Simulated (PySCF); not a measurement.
**C3H8AlN: a tour of settings**

Which settings matter for C3H8AlN (`CC#[N+][AlH2-][CH3]`)?

Computed with PySCF 2.14.0, with density-fitted response routines of our own, on a single molecule in the gas phase. Atoms count from 0, in the outputs and in this text.

## Step 1: The molecule as given

13 atoms, charge 0, multiplicity 1; geometry from: GFN2-xTB.

Bonds of the start (Å): C0–C1 1.42, C1–N2 1.15, N2–Al3 2.01, Al3–C4 2.00, C0–H5 1.09, C0–H6 1.09, C0–H7 1.09, Al3–H8 1.57, Al3–H9 1.57, C4–H10 1.10, C4–H11 1.10, C4–H12 1.10.

## Step 2: Nuclear shieldings: PBE0/pcSseg-1

What the job is given:

```
{"job": {"kind": "nmr", "xc": "PBE0", "basis": "pcSseg-1"}, "charge": 0, "multiplicity": 1}
C      2.822218     0.382430     0.961472
C      1.466243     0.145368     0.594386
N      0.374167    -0.060290     0.312400
Al    -1.186785     0.441281    -0.847825
C     -2.611181    -0.910835    -0.493775
H      3.217872     1.195724     0.353213
H      3.412898    -0.517619     0.791184
H      2.874855     0.658473     2.014586
H     -0.323495     0.363647    -2.160749
H     -1.282880     1.894335    -0.263308
H     -3.611359    -0.525823    -0.730669
H     -2.493011    -1.819116    -1.098108
H     -2.663931    -1.247088     0.549465
```

Level: GIAO PBE0/pcSseg-1 NMR shielding, non-relativistic, gas phase.

Launch:

```console
$ OMP_NUM_THREADS=1 python probes_run.py task.json out
```

One launch serves the whole session: the jobs run in the order shown.

Output:

```text
coarse grid: 10904 points
cycle   1  E = -415.8352739108  dE =  2.476e-01  |g| = 5.281e-01  |ddm| = 3.046e+00
cycle   2  E = -415.6909484912  dE =  1.443e-01  |g| = 9.859e-01  |ddm| = 1.042e+00
cycle   3  E = -415.9055579793  dE = -2.146e-01  |g| = 1.865e-01  |ddm| = 6.448e-01
cycle   4  E = -415.9129483106  dE = -7.390e-03  |g| = 4.594e-02  |ddm| = 1.367e-01
cycle   5  E = -415.9134485318  dE = -5.002e-04  |g| = 6.347e-03  |ddm| = 3.742e-02
cycle   6  E = -415.9134591358  dE = -1.060e-05  |g| = 1.866e-03  |ddm| = 7.220e-03
cycle   7  E = -415.9134599842  dE = -8.484e-07  |g| = 3.124e-04  |ddm| = 1.432e-03
final grid: 99488 points
cycle   8  E = -415.9412811437  dE = -1.712e-05  |g| = 6.209e-03  |ddm| = 1.851e-02
cycle   9  E = -415.9412790855  dE =  2.058e-06  |g| = 6.827e-03  |ddm| = 9.412e-03
cycle  10  E = -415.9412908934  dE = -1.181e-05  |g| = 6.296e-04  |ddm| = 5.052e-03
cycle  11  E = -415.9412909743  dE = -8.091e-08  |g| = 2.516e-04  |ddm| = 5.250e-04
cycle  12  E = -415.9412909852  dE = -1.088e-08  |g| = 9.490e-05  |ddm| = 1.735e-04
cycle  13  E = -415.9412909872  dE = -2.037e-09  |g| = 1.481e-05  |ddm| = 6.222e-05
cycle  14  E = -415.9412909873  dE = -4.809e-11  |g| = 2.493e-06  |ddm| = 1.347e-05
converged SCF energy = -415.9412909873

GIAO shielding tensors (ppm)
atom      isotropic    diamagn.    paramagn.     s11        s22        s33       span
  0 C      185.998     250.007     -64.009    177.665    178.094    202.235     24.569
  1 C       56.946     270.011    -213.065    -53.979    -46.026    270.842    324.821
  2 N       19.169     336.312    -317.143   -135.079   -130.704    323.288    458.367
  3 Al     420.160     796.417    -376.257    394.261    403.776    462.444     68.183
  4 C      201.371     249.569     -48.198    196.224    199.100    208.790     12.565
  5 H       29.333      27.433       1.901     24.584     27.341     36.075     11.491
  6 H       29.417      26.892       2.525     24.571     27.210     36.470     11.899
  7 H       29.421      26.683       2.737     24.577     27.195     36.490     11.914
  8 H       27.350      30.823      -3.473     24.169     26.821     31.058      6.889
  9 H       27.411      30.669      -3.258     24.170     26.833     31.230      7.059
 10 H       32.385      28.661       3.724     28.186     28.762     40.208     12.021
 11 H       32.146      30.124       2.022     27.887     29.197     39.353     11.466
 12 H       32.396      31.023       1.373     27.992     29.908     39.287     11.294
```

Wall time 17 s (1 thread of Arm Neoverse N1, shared host).

The references, computed at this level on geometries of the same kind, shield at (ppm): 1H TMS 31.72, 13C TMS 186.9, 15N NH3 267.7, 27Al AlH4- 490.0. Their shielding less the atom's gives the shift. The references are single molecules in the gas phase, so shifts against H2O, NH3, PH3, H3PO4 or CFCl3 are not on the usual liquid scales and can be off by tens of ppm. Shifts against hydride references such as AlH4− lie on their own scale. Atoms listed in one row are averaged.

| atoms | environment | σ (ppm) | δ (ppm) |
| --- | --- | --- | --- |
| C1 | nitrilium-type carbon | 56.9 | 130.0 |
| C0 | methyl carbon α to a nitrile | 186.0 | 0.9 |
| C4 | methyl carbon bonded to Al | 201.4 | -14.4 |
| H8, H9 | hydrogen on an aluminium bonded to C, N | 27.38 | 4.34 |
| H5, H6, H7 | hydrogen on a methyl carbon α to a nitrile | 29.39 | 2.33 |
| H10, H11, H12 | hydrogen on a methyl carbon bonded to Al | 32.31 | -0.59 |
| N2 | donor nitrogen of a Lewis adduct | 19.2 | 248.6 |
| Al3 | aluminium bonded to C, N, 2 H | 420.2 | 69.8 |

Charges from the same density, by scheme (e):

| atoms | Mulliken | IAO | Hirshfeld | ESP fit |
| --- | --- | --- | --- | --- |
| C0 | -0.20 | -0.46 | -0.06 | -0.55 |
| C1 | 0.25 | 0.27 | 0.19 | 0.51 |
| N2 | -0.44 | -0.17 | -0.09 | -0.38 |
| Al3 | 0.77 | 0.62 | 0.33 | 0.81 |
| C4 | -0.71 | -0.79 | -0.29 | -0.64 |

Mayer bond orders: C0–C1 1.08, C1–N2 2.68, N2–Al3 0.35, Al3–C4 0.84.

## Step 3: Excited states and response: PBE0/def2-SVPD

Settings changed since step 2:

```diff
@@ -1,2 +1,2 @@
-{"job": {"kind": "nmr", "xc": "PBE0", "basis": "pcSseg-1"}, "charge": 0, "multiplicity": 1}
+{"job": {"kind": "uv", "xc": "PBE0", "basis": "def2-SVPD", "nstates": 6, "ntriplets": 2}, "charge": 0, "multiplicity": 1}
 C      2.822218     0.382430     0.961472
```

Method: TDDFT PBE0/def2-SVPD, vertical, gas phase, core orbitals frozen in the response.

Output:

```text
coarse grid: 10904 points
cycle   1  E = -415.6411700257  dE =  2.164e-01  |g| = 5.175e-01  |ddm| = 4.654e+00
cycle   2  E = -415.4956382803  dE =  1.455e-01  |g| = 9.758e-01  |ddm| = 1.526e+00
cycle   3  E = -415.7111406654  dE = -2.155e-01  |g| = 1.782e-01  |ddm| = 1.023e+00
cycle   4  E = -415.7181473628  dE = -7.007e-03  |g| = 4.574e-02  |ddm| = 2.025e-01
cycle   5  E = -415.7186578048  dE = -5.104e-04  |g| = 6.252e-03  |ddm| = 5.742e-02
cycle   6  E = -415.7186693905  dE = -1.159e-05  |g| = 1.771e-03  |ddm| = 1.208e-02
cycle   7  E = -415.7186701689  dE = -7.784e-07  |g| = 3.061e-04  |ddm| = 2.870e-03
final grid: 99488 points
cycle   8  E = -415.7745655449  dE = -1.697e-05  |g| = 6.069e-03  |ddm| = 4.809e-02
cycle   9  E = -415.7745634512  dE =  2.094e-06  |g| = 6.687e-03  |ddm| = 1.633e-02
cycle  10  E = -415.7745752125  dE = -1.176e-05  |g| = 4.996e-04  |ddm| = 7.912e-03
cycle  11  E = -415.7745752761  dE = -6.359e-08  |g| = 1.363e-04  |ddm| = 6.714e-04
cycle  12  E = -415.7745752773  dE = -1.149e-09  |g| = 1.110e-04  |ddm| = 2.063e-04
cycle  13  E = -415.7745752800  dE = -2.757e-09  |g| = 1.093e-05  |ddm| = 1.125e-04
cycle  14  E = -415.7745752801  dE = -3.308e-11  |g| = 2.702e-06  |ddm| = 1.831e-05
converged SCF energy = -415.7745752801

Static polarisability (au): isotropic 75.964, principal 63.017 66.747 98.129

Singlet excitations
state   eV       nm        f      main configurations
  1   4.9063    252.7   0.01063   H->L 0.77, H-1->L 0.21
  2   5.0407    246.0   0.00765   H-1->L 0.65, H->L 0.16, H->L+1 0.14
  3   5.2019    238.3   0.00915   H-1->L+1 0.53, H->L+1 0.45
  4   5.3067    233.6   0.10534   H-1->L+1 0.42, H->L+1 0.39, H-1->L 0.13
  5   5.9045    210.0   0.00642   H->L+2 0.79, H-1->L+2 0.18
  6   6.0337    205.5   0.02202   H-1->L+2 0.79, H->L+2 0.18

Triplet excitations (Tamm-Dancoff, eV): 4.7347 4.8071
```

It took 22 s on 1 thread of Arm Neoverse N1, shared host.

Frontier orbitals and where they lie:

| orbital | eV | atoms |
| --- | --- | --- |
| HOMO−3 | -9.91 | C4 49 %, H11 22 %, H10 18 % |
| HOMO−2 | -9.21 | Al3 29 %, C4 18 %, H9 16 % |
| HOMO−1 | -6.97 | C4 32 %, Al3 27 %, H9 25 % |
| HOMO | -6.96 | H8 35 %, Al3 33 %, C4 12 % |
| LUMO | -0.89 | N2 34 %, C1 34 %, C0 13 % |
| LUMO+1 | -0.71 | N2 36 %, C1 33 %, C0 13 % |
| LUMO+2 | -0.20 | C0 35 %, C1 22 %, H5 11 % |

With each of the 6 states as a Gaussian band of 0.4 eV half-width at 1/e, the curve within the window shown has maxima at 235 nm (ε 5,000) L/(mol cm). Beyond the last state computed it falls off for lack of states. The curve at chosen wavelengths:

```tsv
nm	ε (L/mol/cm)
196	596
200	914
203	1127
207	1356
211	1593
214	1858
218	2414
222	3189
225	3826
229	4565
233	4990
236	5036
240	4745
244	4155
248	3414
251	2843
255	2140
259	1549
262	1189
266	815
270	545
273	397
277	255
281	161
284	112
288	68
```

Further results of this job:

| property | computed |
| --- | --- |
| dipole moment (D) | 7.46 |
| polarisability (Å³) | 11.26 |
| HOMO–LUMO gap (eV) | 6.07 |
| −ε(HOMO) (eV) | 6.96 |

(Continued in part 2 of 2.)
